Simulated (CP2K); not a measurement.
# AM1 run of H2 (hydrogen)

What is the vertical electron affinity of H2 (hydrogen) at AM1? 

Program for the calculation: CP2K 2026.2.

7 further runs of the same task are left out: 4 that didn't finish, 3 set aside as unsound or not needed.

## Step 1: Starting point

H2 has 2 atoms, charge 0, and is taken as a singlet. SMILES: `[H][H]`. Geometry: relaxed at PBE0-D4/def2-TZVP.

Bond lengths: H1–H2 0.746 Å.

## Step 2: The energy at AM1

Contents of gas.inp:

```
&FORCE_EVAL
 METHOD QUICKSTEP
 &DFT
  CHARGE 0
  MULTIPLICITY 1
  &QS
   METHOD AM1
   EPS_DEFAULT 1.0E-10
   &SE
    &COULOMB
     CUTOFF [angstrom] 50
     RC_RANGE [angstrom] 0
    &END COULOMB
    &EXCHANGE
     CUTOFF [angstrom] 50
     RC_RANGE [angstrom] 0
    &END EXCHANGE
   &END SE
  &END QS
  &POISSON
   PERIODIC NONE
   POISSON_SOLVER ANALYTIC
  &END POISSON
  &SCF
   SCF_GUESS ATOMIC
   EPS_SCF 1.0E-06
   MAX_SCF 40
   &OT ON
    MINIMIZER CG
    PRECONDITIONER FULL_ALL
   &END OT
   &OUTER_SCF
    EPS_SCF 1.0E-06
    MAX_SCF 5
   &END OUTER_SCF
  &END SCF
  &PRINT
   &MOMENTS
    PERIODIC F
    REFERENCE COM
    MAX_MOMENT 1
   &END MOMENTS
   &MO_CUBES
    NLUMO 5
    NHOMO -1
    WRITE_CUBE F
   &END MO_CUBES
   &HIRSHFELD OFF
   &END HIRSHFELD
  &END PRINT
 &END DFT
 &SUBSYS
  &CELL
   ABC [angstrom] 12.6 12.2 12.3
   PERIODIC NONE
  &END CELL
  &COORD
   H      0.319300    -0.099200     0.165500
   H     -0.319300     0.099200    -0.165500
  &END COORD
  &TOPOLOGY
   &CENTER_COORDINATES
   &END CENTER_COORDINATES
  &END TOPOLOGY
 &END SUBSYS
&END FORCE_EVAL
&GLOBAL
 PROJECT gas
 RUN_TYPE ENERGY
 PRINT_LEVEL MEDIUM
&END GLOBAL
```

Started as:

```sh
$ OMP_NUM_THREADS=1 cp2k.psmp gas.inp > gas.out
```

The program printed:

```text
CP2K| version string:                                       CP2K version 2026.2
[...]
 GLOBAL| Method name                                                        CP2K
[...]
 GLOBAL| Run type                                                         ENERGY
[...]
                             - Atoms:                                          2
[...]
                             - Spherical basis functions:                      2
[...]
 Number of electrons:                                                          2
[...]
     1 OT CG       0.15E+00    0.0     0.50673268        -0.8862341776 -8.86E-01
[...]
     4 OT CG       0.36E+00    0.0     1.6582E-11        -1.0090972152 -6.93E-08
  *** SCF run converged in     4 steps ***
  Core-core repulsion energy [eV]:                             13.30100099578679
  Core Hamiltonian energy [eV]:                               -31.14183338148071
  Two-electron integral energy [eV]:                          -19.23619857040450
  Electronic energy [eV]:                                     -40.75993266668296
  Total energy [eV]:                                          -27.45893167089617
  Atomic reference energy [eV]:                                27.31156676014501
  Heat of formation [kcal/mol]:                                -3.39831584236862
[...]
 SE_DIPOLE| Moment [Debye]         -0.00000000       0.00000000      -0.00000000
 SE_DIPOLE| Derivative [a.u.]       0.00000000       0.00000000       0.00000000
 *** WARNING in qs_scf_post_se.F:140 :: Printing of MO cube files not ***
 *** implemented for Semi-Empirical method.                           ***
 ENERGY| Total FORCE_EVAL ( QS ) energy [hartree]             -1.009097215181882
[...]
```

Wall time 0.97 s (1 thread of Intel Xeon Platinum 8488C (Sapphire Rapids), shared host); peak memory 0.19 GiB.

## Step 3: The doublet anion at the same level

Contents of run.inp:

```
&GLOBAL
  PROJECT run
  RUN_TYPE ENERGY
  PRINT_LEVEL MEDIUM
&END GLOBAL

&FORCE_EVAL
  METHOD QUICKSTEP
  &DFT
    CHARGE -1
    MULTIPLICITY 2
    UKS T
    &QS
      METHOD AM1
      EPS_DEFAULT 1.0E-10
      &SE
        &COULOMB
          CUTOFF [angstrom] 50
          RC_RANGE [angstrom] 0
        &END COULOMB
        &EXCHANGE
          CUTOFF [angstrom] 50
          RC_RANGE [angstrom] 0
        &END EXCHANGE
      &END SE
    &END QS
    &POISSON
      PERIODIC NONE
      POISSON_SOLVER ANALYTIC
    &END POISSON
    &SCF
      SCF_GUESS ATOMIC
      EPS_SCF 1.0E-06
      MAX_SCF 40
      &OT
        MINIMIZER CG
        PRECONDITIONER FULL_ALL
      &END OT
      &OUTER_SCF
        EPS_SCF 1.0E-06
        MAX_SCF 5
      &END OUTER_SCF
    &END SCF
    &PRINT
      &MOMENTS
        PERIODIC F
        REFERENCE COM
        MAX_MOMENT 1
      &END MOMENTS
      &MO_CUBES
        NLUMO 5
        NHOMO -1
        WRITE_CUBE F
      &END MO_CUBES
      &HIRSHFELD OFF
      &END HIRSHFELD
    &END PRINT
  &END DFT
  &SUBSYS
    &CELL
      ABC 12.6 12.2 12.3
      PERIODIC NONE
    &END CELL
    &COORD
      H      0.319300    -0.099200     0.165500
      H     -0.319300     0.099200    -0.165500
    &END COORD
    &TOPOLOGY
      &CENTER_COORDINATES
      &END CENTER_COORDINATES
    &END TOPOLOGY
  &END SUBSYS
&END FORCE_EVAL
```

Started as:

```sh
$ OMP_NUM_THREADS=1 cp2k.psmp -i run.inp -o run.out
```

The program printed:

```text
CP2K| version string:                                       CP2K version 2026.2
[...]
 GLOBAL| Method name                                                        CP2K
[...]
 GLOBAL| Run type                                                         ENERGY
[...]
                             - Atoms:                                          2
[...]
                             - Spherical basis functions:                      2
[...]
 Number of electrons:                                                          2
[...]
     1 OT CG       0.15E+00    0.0     0.12009231        -0.7913653905 -7.91E-01
[...]
     4 OT CG       0.98E+00    0.0     9.7460E-09        -0.8419087641 -6.61E-06
  *** SCF run converged in     4 steps ***
  Core-core repulsion energy [eV]:                             13.30100099578679
  Core Hamiltonian energy [eV]:                               -38.36377069074064
  Two-electron integral energy [eV]:                            4.30653428639731
  Electronic energy [eV]:                                     -36.21050354754198
  Total energy [eV]:                                          -22.90950255175519
  Atomic reference energy [eV]:                                27.31156676014501
  Heat of formation [kcal/mol]:                               101.51402027960096
[...]
 SE_DIPOLE| Moment [Debye]         -0.00000000       0.00000000      -0.00000000
 SE_DIPOLE| Derivative [a.u.]       0.00000000       0.00000000       0.00000000
 *** WARNING in qs_scf_post_se.F:140 :: Printing of MO cube files not ***
 *** implemented for Semi-Empirical method.                           ***
 ENERGY| Total FORCE_EVAL ( QS ) energy [hartree]             -0.841908764086446
[...]
```

Wall time 0.99 s (1 thread of Intel Xeon Platinum 8488C (Sapphire Rapids), shared host); peak memory 0.18 GiB.

## Step 4: Results

Level: AM1.

| quantity | value |
| --- | --- |
| singlet H2: total energy | -1.00910 Eh |
| singlet H2: dipole moment | 0.00 D |
| singlet H2: heat of formation | -3.4 kcal/mol |
| doublet anion: total energy | -0.84191 Eh |
| doublet anion: heat of formation | 101.5 kcal/mol |
| vertical electron affinity (to the doublet anion) | -4.549 eV |

What this shows: The anion lies 4.55 eV (439 kJ/mol) above the neutral: the electron isn't bound at this level.
